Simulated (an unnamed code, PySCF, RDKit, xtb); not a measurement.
# GeSiH6S: a search for the lowest isomer

Task: start from the formula GeSiH6S, draw up candidate structures, narrow them down in stages, and characterise the one that lies lowest at 298.15 K.

Plan: many cheap relaxations first (GFN2-xTB), then density-functional screening, relaxation at PBE0-D3(BJ)/pcseg-1, vibrations and a final energy. The numbers are computed, not measured.

7 further runs of the same task are left out: 7 set aside as unsound or not needed.

## 1. Possible bonding patterns

A program enumerates the bonding patterns with one Lewis structure each (two rings at most, one unusual centre or charged pair), with their diastereomers. O–O, O–halogen and N–halogen bonds and N–N–N chains are not drawn. That gives 7 candidates.

```tsv
label	SMILES	spin
c448	[SiH3][SH]=[GeH2]	singlet
c489	[SH2+][SiH-][GeH3]	singlet
c610	S[SiH2][GeH3]	singlet
c629	[SiH3][S][GeH3]	singlet
c663	[SiH2]=[SH][GeH3]	singlet
c840	[SiH3][GeH2][SH]	singlet
c996	[SiH3][GeH-][SH2+]	singlet
```

Candidates are built by distance geometry, with a force field where one applies, in up to four conformers (letters a to d). 16 starts with atoms placed at random are added, to find patterns that the rules miss.

## 2. First filter: tight binding

All 23 starts are relaxed the same way. One of them, c624 (atoms placed at random), in full:

start.xyz

```xyz
9
c624
Ge     0.803650    -1.831640    -1.447170
S     -0.610200     0.576850    -0.248510
Si     1.556320    -0.678070     1.578560
H     -1.188350    -0.607650     0.661280
H     -1.672500     0.127060     1.238880
H     -1.188980     1.967430     0.604160
H     -2.149770     1.224340    -0.086050
H     -0.046320    -0.282850     0.832300
H      0.638060     1.619790     0.131610
```

The run is started by

```console
$ xtb start.xyz --gfn 2 --opt
```

Output, cut to the lines that bear on the results:

```text
* xtb version 6.7.1
[...]
          :  # basis functions                  36          :
[...]
          :  # electrons                        20          :
[...]
          :  Hamiltonian                  GFN2-xTB          :
[...]
          :  net charge                          0          :
          :  unpaired electrons                  0          :
[...]
   *** convergence criteria satisfied after 83 iterations ***
[...]
   *** GEOMETRY OPTIMIZATION CONVERGED AFTER 60 ITERATIONS ***
[...]
   *** convergence criteria satisfied after 3 iterations ***
[...]
         ::                     SUMMARY                     ::
         :::::::::::::::::::::::::::::::::::::::::::::::::::::
         :: total energy              -9.875966448500 Eh    ::
         :: gradient norm              0.000540614247 Eh/a0 ::
         :: HOMO-LUMO gap              1.354349522387 eV    ::
         ::.................................................::
         :: SCC energy                -9.955573131165 Eh    ::
         :: -> isotropic ES            0.002980358419 Eh    ::
         :: -> anisotropic ES          0.008208074607 Eh    ::
         :: -> anisotropic XC          0.005583921066 Eh    ::
         :: -> dispersion             -0.006212288969 Eh    ::
         :: repulsion energy           0.079606682664 Eh    ::
         :: add. restraining           0.000000000000 Eh    ::
         :: total charge              -0.000000000000 e     ::
         :::::::::::::::::::::::::::::::::::::::::::::::::::::
[...]
        10        2.0000           -0.2998052              -8.1581 (HOMO)
        11                         -0.2500338              -6.8038 (LUMO)
[...]
          | TOTAL ENERGY               -9.875966448500 Eh   |
          | GRADIENT NORM               0.000540614247 Eh/α |
          | HOMO-LUMO GAP               1.354349522387 eV   |
           -------------------------------------------------
[...]
```

Hardware: 2 threads of Arm Neoverse V2, shared host.

## 3. What the search left

23 of the 23 relaxations converged; 3 ended on a minimum already found. 20 distinct structures remain:

```tsv
label	start	SMILES after	spin	energy (kcal/mol)	note
c629a	drawn	[SiH3][S][GeH3]	singlet	0.0	
c107	random	[SH][GeH].[SiH4] ‡	singlet	7.7	fell apart
c448a	drawn	[SH][GeH].[SiH4] ‡	singlet	9.4	fell apart
c840a	drawn and random	[SiH3][GeH2][SH]	singlet	11.7	
c487	random	[SiH3][SH][GeH2] ‡	singlet	16.8	
c610a	drawn and random	S[SiH2][GeH3]	singlet	17.0	
c533	random	[SiH3][SH][GeH2] ‡	singlet	17.0	
c730	random	[SiH3][SH][GeH2] ‡	singlet	18.3	
c016	random	[H][H].[SiH2]1[SH][GeH]1 ‡	singlet	34.2	fell apart
c996a	drawn	[SiH3][GeH][SH2] ‡	singlet	41.9	
c945	random	[H][H].[SH][SiH2][GeH] ‡	singlet	45.2	fell apart
c656	random	[H][H].[SiH2][GeH][SH] ‡	singlet	46.2	fell apart
c407	random	[SiH2]1[SH][GeH3]1 ‡	singlet	50.9	
c663a	drawn	[SH][GeH3].[SiH2] ‡	singlet	51.3	loosely bound
c901	random	[SH][GeH3].[SiH2] ‡	singlet	52.7	loosely bound
c275	random	[SH2].[SiH2][GeH2] ‡	singlet	54.8	fell apart
c320	random	[SH2].[SiH2][GeH2] ‡	singlet	55.7	fell apart
c489a	drawn	[SH2].[SiH][GeH3] ‡	singlet	67.8	loosely bound
c328	random	[SH2].[SiH][GeH3] ‡	singlet	68.5	loosely bound
c624	random	[H][H].[H][H].[SiH][Ge][SH] ‡	singlet	83.0	fell apart
```

‡ marks the bonded skeleton alone, with all bonds drawn single: no Lewis structure was assigned that passes a check against the bond lengths.

## 4. Screening with a density functional

A choice of the minima (the low ones first, few conformers of a pattern, up to a cap) and the lowest that fell apart get a single point at r2SCAN-D4/def2-SVP on the tight-binding geometry, and one at HF/STO-3G for comparison. The lowest singlets are also tried as triplets at the same geometry (label ending in t). Within 40 kcal/mol but not screened, among others: c730. The first, c629a:

input.yaml

```yaml
crystal:
  periodic: [false, false, false]
  atoms:
    - {symbol: Ge, position_ang: [-0.246351, -1.443685, -1.897761]}
    - {symbol: S, position_ang: [0.706662, -2.579809, -0.280910]}
    - {symbol: Si, position_ang: [-0.363828, -1.788336, 1.414138]}
    - {symbol: H, position_ang: [0.237012, -2.503210, 2.524588]}
    - {symbol: H, position_ang: [-1.785312, -2.078755, 1.244953]}
    - {symbol: H, position_ang: [-0.137133, -0.346464, 1.471170]}
    - {symbol: H, position_ang: [0.397853, -1.880266, -3.175905]}
    - {symbol: H, position_ang: [-0.048792, 0.036139, -1.714897]}
    - {symbol: H, position_ang: [-1.726265, -1.704852, -1.960724]}
basis:
  gaussian: {orbitals: def2-SVP}
total_charge: 0
hamiltonian: {xc: r2scan, dispersion: d4}
scf: {lower_state_search: off}
```

The run is started by

```console
$ dft run input.yaml --threads 2 --pin off --max-ram 4350MiB --events-out events.jsonl --progress --plain --runs-dir runs
```

Output, cut to the lines that bear on the results:

```text
Warning: RAYON_NUM_THREADS=2 ignored (pool sized by the plan → 2); use --threads N
Functional definition: r2SCAN
  name "r2SCAN"
[...]
1100 factors; their error is unknown
[...]
mean field -75315.17973550 eV, -2767.7818048173 hartree, gradient 1.1e-6 eV, S^2 0.000000; 0 other end points of the search recorded, 0 dependent functions left out
reference -75315.17974590 eV, -2767.7818051994 hartree; 34, 34 occupied and 64, 64 virtual orbitals, 1100 factors
Total energy: -75315.22922772 eV, -2767.7836236228 hartree
Checks for a lower state left out: stability, starts, cluster_reference, orbital_swaps, neighbouring_geometries, increment
```

It took 1.6 s on 2 threads of Arm Neoverse V2, shared host.

Relative energies in kcal/mol, each column from its lowest structure that stays in one piece:

```tsv
label	SMILES	spin	GFN2-xTB	HF/STO-3G	r2SCAN-D4/def2-SVP
c629a	[SiH3][S][GeH3]	singlet	0.0	0.0	0.0
c610a	S[SiH2][GeH3]	singlet	17.0	7.1	8.1
c840a	[SiH3][GeH2][SH]	singlet	11.7	8.0	8.9
c107	[SH][GeH].[SiH4] ‡	singlet	7.7	74.6	31.6
c533	[SiH3][SH][GeH2] ‡	singlet	17.0	78.8	35.7
c487	[SiH3][SH][GeH2] ‡	singlet	16.8	80.3	36.5
c629at	[SiH3][S][GeH3]	triplet	–	–	124.4
c840at	[SiH3][GeH2][SH]	triplet	–	–	124.7
c610at	S[SiH2][GeH3]	triplet	–	–	133.3
```

‡ marks the bonded skeleton alone, with all bonds drawn single: no Lewis structure was assigned that passes a check against the bond lengths.

Measured from c629a, GFN2-xTB misplaces c487 by 20 kcal/mol against r2SCAN-D4/def2-SVP, so minima dropped on its energies alone could hide the lowest isomer.

## 5. A second chance for lost patterns

Some ordinary bonding patterns rearranged or fell apart under GFN2-xTB. Their starts are relaxed at r2SCAN-D4/def2-SVP instead (label ending in r). The first, c663ar:

input.yaml

```yaml
crystal:
  periodic: [false, false, false]
  atoms:
    - symbol: Ge
      position_ang: [-0.270298, -1.320952, -1.718112]
    - symbol: S
      position_ang: [0.309783, -2.571762, 0.001380]
    - symbol: Si
      position_ang: [-0.836803, -1.874973, 1.465212]
    - symbol: H
      position_ang: [-0.627363, -2.356509, 2.831335]
    - symbol: H
      position_ang: [-1.813942, -0.843256, 1.134840]
    - symbol: H
      position_ang: [1.571366, -2.117330, 0.335319]
    - symbol: H
      position_ang: [0.628443, -1.657199, -2.903790]
    - symbol: H
      position_ang: [-0.097945, 0.177599, -1.376074]
    - symbol: H
      position_ang: [-1.743366, -1.601391, -2.118897]
basis:
  gaussian:
    orbitals: def2-SVP
scf:
  lower_state_search: off
hamiltonian:
  xc: {name: r2SCAN}
  dispersion: d4
relax:
  f_tol: 0.01
```

The run is started by

```console
$ dft run input.yaml --threads 2 --pin off --max-ram 4350MiB --events-out events.jsonl --progress --plain --runs-dir runs
```

Output, cut to the lines that bear on the results:

```text
Warning: RAYON_NUM_THREADS=2 ignored (pool sized by the plan → 2); use --threads N
[...]
[... 2 set-up lines as earlier in the session ...]
[...]
1100 factors; their error is unknown
[...]
mean field -75310.60187757 eV, -2767.6135716413 hartree, gradient 5.9e-6 eV, S^2 0.000000; 0 other end points of the search recorded, 0 dependent functions left out
[...]
reference -75310.60188802 eV, -2767.6135720252 hartree; 34, 34 occupied and 64, 64 virtual orbitals, 1100 factors
[...]
Atom 5 at     1.445948    -1.955674     0.232227 Å, force     0.000069     0.000581    -0.002752 eV/Å
Atom 6 at     0.874522    -1.412062    -2.780094 Å, force    -0.004001     0.001851    -0.000037 eV/Å
Atom 7 at    -0.667898     0.033981    -1.357421 Å, force    -0.001097     0.001595     0.001623 eV/Å
Atom 8 at    -1.533070    -2.137924    -2.382907 Å, force     0.004416     0.001315     0.004388 eV/Å
Dipole moment:     0.590735     0.130286    -0.734980 e Å
Checks for a lower state left out: stability, starts, cluster_reference, orbital_swaps, neighbouring_geometries, increment
```

Run time: 44 s. Hardware: 2 threads of Arm Neoverse V2, shared host.

Energies at r2SCAN-D4/def2-SVP after that relaxation, from the lowest structure of the screen (which was not relaxed at this level):

```tsv
label	SMILES	spin	energy (kcal/mol)
c663ar	[SiH2][SH][GeH3] ‡	singlet	49.2
```

‡ marks the bonded skeleton alone, with all bonds drawn single: no Lewis structure was assigned that passes a check against the bond lengths.

## 6. Relaxing the best candidates

3 candidates are relaxed at PBE0-D3(BJ)/pcseg-1 (chosen among the lowest in one piece). The first, c629a:

input.yaml

```yaml
crystal:
  periodic: [false, false, false]
  atoms:
    - {symbol: Ge, position_ang: [-0.246351, -1.443685, -1.897761]}
    - {symbol: S, position_ang: [0.706662, -2.579809, -0.280910]}
    - {symbol: Si, position_ang: [-0.363828, -1.788336, 1.414138]}
    - {symbol: H, position_ang: [0.237012, -2.503210, 2.524588]}
    - {symbol: H, position_ang: [-1.785312, -2.078755, 1.244953]}
    - {symbol: H, position_ang: [-0.137133, -0.346464, 1.471170]}
    - {symbol: H, position_ang: [0.397853, -1.880266, -3.175905]}
    - {symbol: H, position_ang: [-0.048792, 0.036139, -1.714897]}
    - {symbol: H, position_ang: [-1.726265, -1.704852, -1.960724]}
basis:
  gaussian: {orbitals: pcseg-1.json}
hamiltonian: {xc: {name: PBE0}, dispersion: d3bj}
scf: {lower_state_search: "off"}
relax: {f_tol: 0.003}
```

The basis set pcseg-1 is read from a file made from the Basis Set Exchange's data (not shown).

The run is started by

```console
$ dft run input.yaml --threads 2 --pin off --max-ram 4350MiB --events-out events.jsonl --progress --plain --runs-dir runs
```

Output, cut to the lines that bear on the results:

```text
Warning: RAYON_NUM_THREADS=2 ignored (pool sized by the plan → 2); use --threads N
[...]
Functional definition: PBE0
  name "PBE0"
[...]
963 factors; integrals over basis functions are off by at most 3.3e-4 eV
[...]
mean field -75308.13819217 eV, -2767.5230328728 hartree, gradient 8.7e-6 eV, S^2 0.000000; 0 other end points of the search recorded, 0 dependent functions left out
[...]
Atom 5 at    -0.138817    -0.331798     1.487616 Å, force    -0.000052    -0.000121     0.000126 eV/Å
Atom 6 at     0.411167    -1.889227    -3.226821 Å, force    -0.000189    -0.000023     0.000330 eV/Å
Atom 7 at    -0.025659     0.071409    -1.686146 Å, force    -0.000079    -0.000188     0.000015 eV/Å
Atom 8 at    -1.760876    -1.736749    -1.935563 Å, force     0.000247    -0.000064     0.000223 eV/Å
Dipole moment:    -0.218087     0.216456    -0.053705 e Å
Checks for a lower state left out: stability, starts, cluster_reference, orbital_swaps, neighbouring_geometries, increment
```

Run time: 12 s. Hardware: 2 threads of Arm Neoverse V2, shared host.

Energy change by step (eV): 0.0000, -0.0998, -0.1074, -0.1078, -0.1080, -0.1080, -0.1080.

After the run. Bond lengths: Ge1–S2 2.239 Å, S2–Si3 2.145 Å, Si3–H4 1.488 Å, Si3–H5 1.493 Å, Si3–H6 1.493 Å, Ge1–H7 1.531 Å, Ge1–H8 1.536 Å, Ge1–H9 1.536 Å. Some angles: Ge1–S2–Si3 98.8°, S2–Ge1–H7 105.4°, S2–Ge1–H8 109.3°, S2–Ge1–H9 109.4°, S2–Si3–H4 106.4°, S2–Si3–H5 111.0°, S2–Si3–H6 111.0°, H7–Ge1–H8 111.3°, H7–Ge1–H9 111.3°, H8–Ge1–H9 110.1°.

## 7. Ranking at PBE0-D3(BJ)/pcseg-1

```tsv
label	spin	r2SCAN-D4/def2-SVP (kcal/mol)	PBE0-D3(BJ)/pcseg-1, relaxed (kcal/mol)	time
c629a	singlet	0.0	0.0	12 s
c610a	singlet	8.1	5.8	18 s
c840a	singlet	8.9	7.4	18 s
```

c629a: Bond lengths: Ge1–S2 2.239 Å, S2–Si3 2.145 Å, Si3–H4 1.488 Å, Si3–H5 1.493 Å, Si3–H6 1.493 Å, Ge1–H7 1.531 Å, Ge1–H8 1.536 Å, Ge1–H9 1.536 Å. Some angles: Ge1–S2–Si3 98.8°, S2–Ge1–H7 105.4°, S2–Ge1–H8 109.3°, S2–Ge1–H9 109.4°, S2–Si3–H4 106.4°, S2–Si3–H5 111.0°, S2–Si3–H6 111.0°, H7–Ge1–H8 111.3°, H7–Ge1–H9 111.3°, H8–Ge1–H9 110.1°.

c610a: Bond lengths: Ge1–Si3 2.382 Å, S2–Si3 2.157 Å, S2–H4 1.352 Å, Si3–H5 1.494 Å, Si3–H6 1.490 Å, Ge1–H7 1.538 Å, Ge1–H8 1.536 Å, Ge1–H9 1.539 Å. Some angles: Ge1–Si3–S2 111.1°, Ge1–Si3–H5 110.1°, Ge1–Si3–H6 111.0°, S2–Si3–H5 111.1°, S2–Si3–H6 104.3°, Si3–Ge1–H7 111.0°, Si3–Ge1–H8 110.1°, Si3–Ge1–H9 109.3°, Si3–S2–H4 95.5°, H5–Si3–H6 109.1°.

c840a: Bond lengths: Ge1–S2 2.248 Å, Ge1–Si3 2.383 Å, Si3–H4 1.493 Å, Si3–H5 1.493 Å, Si3–H6 1.491 Å, Ge1–H7 1.540 Å, Ge1–H8 1.536 Å, S2–H9 1.352 Å. Some angles: S2–Ge1–Si3 109.0°, Ge1–S2–H9 94.9°, S2–Ge1–H7 109.1°, S2–Ge1–H8 103.5°, Si3–Ge1–H7 112.8°, Si3–Ge1–H8 112.6°, Ge1–Si3–H4 110.8°, Ge1–Si3–H5 108.5°, Ge1–Si3–H6 109.1°, H7–Ge1–H8 109.3°.

## 8. Harmonic analysis of the finalists

The lowest few in one piece go on as finalists. Harmonic vibrations at PBE0-D3(BJ)/pcseg-1 test each finalist and give the zero-point energy and the thermal terms. The first, c629a:

input.yaml

```yaml
crystal:
  periodic: [false, false, false]
  atoms:
    - symbol: Ge
      position_ang: [-0.256405, -1.427599, -1.928486]
    - symbol: S
      position_ang: [0.735360, -2.603391, -0.300887]
    - symbol: Si
      position_ang: [-0.337423, -1.807317, 1.377062]
    - symbol: H
      position_ang: [0.207052, -2.487274, 2.583792]
    - symbol: H
      position_ang: [-1.800554, -2.077292, 1.254085]
    - symbol: H
      position_ang: [-0.138817, -0.331798, 1.487616]
    - symbol: H
      position_ang: [0.411167, -1.889227, -3.226821]
    - symbol: H
      position_ang: [-0.025659, 0.071409, -1.686146]
    - symbol: H
      position_ang: [-1.760876, -1.736749, -1.935563]
basis:
  gaussian:
    orbitals: pcseg-1.json
hamiltonian:
  xc: pbe0
  dispersion: d3bj
scf:
  lower_state_search: "off"
phonons: {}
```

The basis set pcseg-1 is read from a file made from the Basis Set Exchange's data (not shown).

The run is started by

```console
$ dft run input.yaml --threads 2 --pin off --max-ram 4350MiB --events-out events.jsonl --progress --plain --runs-dir runs
```

Output, cut to the lines that bear on the results:

```text
Warning: RAYON_NUM_THREADS=2 ignored (pool sized by the plan → 2); use --threads N
[... 2 set-up lines as earlier in the session ...]
[...]
963 factors; integrals over basis functions are off by at most 3.4e-4 eV
[...]
mean field -75308.24735564 eV, -2767.5270445563 hartree, gradient 5.2e-6 eV, S^2 0.000000; 0 other end points of the search recorded, 0 dependent functions left out
[...]
Atom 7 at    -0.025659     0.071409    -1.686146 Å, force    -0.000082    -0.000184     0.000012 eV/Å
Atom 8 at    -1.760876    -1.736749    -1.935563 Å, force     0.000243    -0.000062     0.000221 eV/Å
Dipole moment:    -0.218088     0.216456    -0.053705 e Å
Vibrations: 50.00 89.47 114.86 392.71 507.26 566.49 571.81 627.70 651.47 824.63 868.78 879.59 924.88 928.45 958.13 2161.94 2164.77 2192.52 2242.16 2245.71 2275.25 cm⁻¹, zero-point energy 1.378616 eV
Checks for a lower state left out: stability, starts, cluster_reference, orbital_swaps, neighbouring_geometries, increment
```

Run time: 79 s. Hardware: 2 threads of Arm Neoverse V2, shared host.

## 9. Zero-point energy and free-energy terms

At 298.15 K and 1 atm, ideal gas, rigid rotor and harmonic oscillator:

```tsv
label	SMILES	spin	point group	lowest mode (cm⁻¹)	zero-point (kcal/mol)	G − E (kcal/mol)
c629a	[SiH3][S][GeH3]	singlet	Cs	50	31.8	11.6
c610a	S[SiH2][GeH3]	singlet	C1	90	31.5	11.1
c840a	[SiH3][GeH2][SH]	singlet	C1	93	31.4	11.1
```

Chiral structures get −RT ln 2 for their mirror image.

## 10. Energies at the top level

Each finalist gets a single point at CCSD(T)/def2-TZVP.

c629a, CCSD(T)/def2-TZVP:

input.yaml

```yaml
crystal:
  periodic: [false, false, false]
  atoms:
    - {symbol: Ge, position_ang: [-0.256405, -1.427599, -1.928486]}
    - {symbol: S, position_ang: [0.735360, -2.603391, -0.300887]}
    - {symbol: Si, position_ang: [-0.337423, -1.807317, 1.377062]}
    - {symbol: H, position_ang: [0.207052, -2.487274, 2.583792]}
    - {symbol: H, position_ang: [-1.800554, -2.077292, 1.254085]}
    - {symbol: H, position_ang: [-0.138817, -0.331798, 1.487616]}
    - {symbol: H, position_ang: [0.411167, -1.889227, -3.226821]}
    - {symbol: H, position_ang: [-0.025659, 0.071409, -1.686146]}
    - {symbol: H, position_ang: [-1.760876, -1.736749, -1.935563]}
basis:
  gaussian:
    orbitals: def2-TZVP
correlation:
  method: ccsd_t
  frozen_orbitals: {Ge: 9, Si: 5, S: 5, H: 0}
```

The run is started by

```console
$ dft run input.yaml --threads 2 --pin off --max-ram 4350MiB --events-out events.jsonl --progress --plain --runs-dir runs
```

Output, cut to the lines that bear on the results:

```text
Warning: RAYON_NUM_THREADS=2 ignored (pool sized by the plan → 2); use --threads N
Functional definition: HF
  name "HF"
[...]
1064 factors; integrals over basis functions are off by at most 1.3e-3 eV
[...]
mean field -75250.01581028 eV, -2765.3870747352 hartree, gradient 1.9e-6 eV, S^2 0.000000; 0 other end points of the search recorded, 0 dependent functions left out
19 core orbitals not correlated: weight in the atoms' cores, before any rotation towards them, 1.000 or more for the frozen orbitals, at most 0.000 for the correlated occupied ones
reference -75250.01581028 eV, -2765.3870747352 hartree; 15, 15 occupied and 124, 124 virtual orbitals, 1064 factors
second order -14.88199108 eV of doubles, -0.00000000 eV of singles
cycle   1  -15.64256461 eV  change   -7.6e-1 eV  update   9.9e-2
[...]
cycle   8  -16.27272138 eV  change   -3.4e-5 eV  update   3.3e-5
perturbative correction -0.62679833 eV, -0.0230344139 hartree
Total energy: -75266.91533000 eV, -2766.0081206298 hartree
```

It took 29 s on 2 threads of Arm Neoverse V2, shared host; peak memory 1.1 GiB.

## 11. c610a at CCSD(T)/def2-TZVP

input.yaml

```yaml
crystal:
  periodic: [false, false, false]
  atoms:
    - {symbol: Ge, position_ang: [-0.610433, -1.339696, -1.634520]}
    - {symbol: S, position_ang: [-0.533458, -0.964926, 2.091719]}
    - {symbol: Si, position_ang: [0.402307, -1.968568, 0.427162]}
    - {symbol: H, position_ang: [-1.777769, -1.432672, 1.842879]}
    - {symbol: H, position_ang: [0.345573, -3.452073, 0.594299]}
    - {symbol: H, position_ang: [1.823588, -1.525396, 0.482274]}
    - {symbol: H, position_ang: [0.005861, -2.116999, -2.810245]}
    - {symbol: H, position_ang: [-0.430299, 0.166301, -1.874541]}
    - {symbol: H, position_ang: [-2.115811, -1.653076, -1.577510]}
basis:
  gaussian: {orbitals: def2-TZVP}
correlation: {method: ccsd_t, frozen_orbitals: {Ge: 9, Si: 5, S: 5, H: 0}}
```

The run is started by

```console
$ dft run input.yaml --threads 2 --pin off --max-ram 4350MiB --events-out events.jsonl --progress --plain --runs-dir runs
```

Output, cut to the lines that bear on the results:

```text
Warning: RAYON_NUM_THREADS=2 ignored (pool sized by the plan → 2); use --threads N
[... 2 set-up lines as earlier in the session ...]
[...]
1062 factors; integrals over basis functions are off by at most 1.3e-3 eV
[...]
mean field -75249.54531860 eV, -2765.3697844849 hartree, gradient 2.6e-6 eV, S^2 0.000000; 0 other end points of the search recorded, 0 dependent functions left out
19 core orbitals not correlated: weight in the atoms' cores, before any rotation towards them, 1.000 or more for the frozen orbitals, at most 0.000 for the correlated occupied ones
reference -75249.54531860 eV, -2765.3697844849 hartree; 15, 15 occupied and 124, 124 virtual orbitals, 1062 factors
second order -14.90263946 eV of doubles, -0.00000000 eV of singles
cycle   1  -15.73713614 eV  change   -8.3e-1 eV  update   1.0e-1
[...]
cycle   8  -16.36713447 eV  change   -2.7e-5 eV  update   3.0e-5
perturbative correction -0.61952978 eV, -0.0227672993 hartree
Total energy: -75266.53198285 eV, -2765.9940328821 hartree
```

Wall time 29 s (2 threads of Arm Neoverse V2, shared host); peak memory 1.1 GiB.

[end of part 1 of 2]
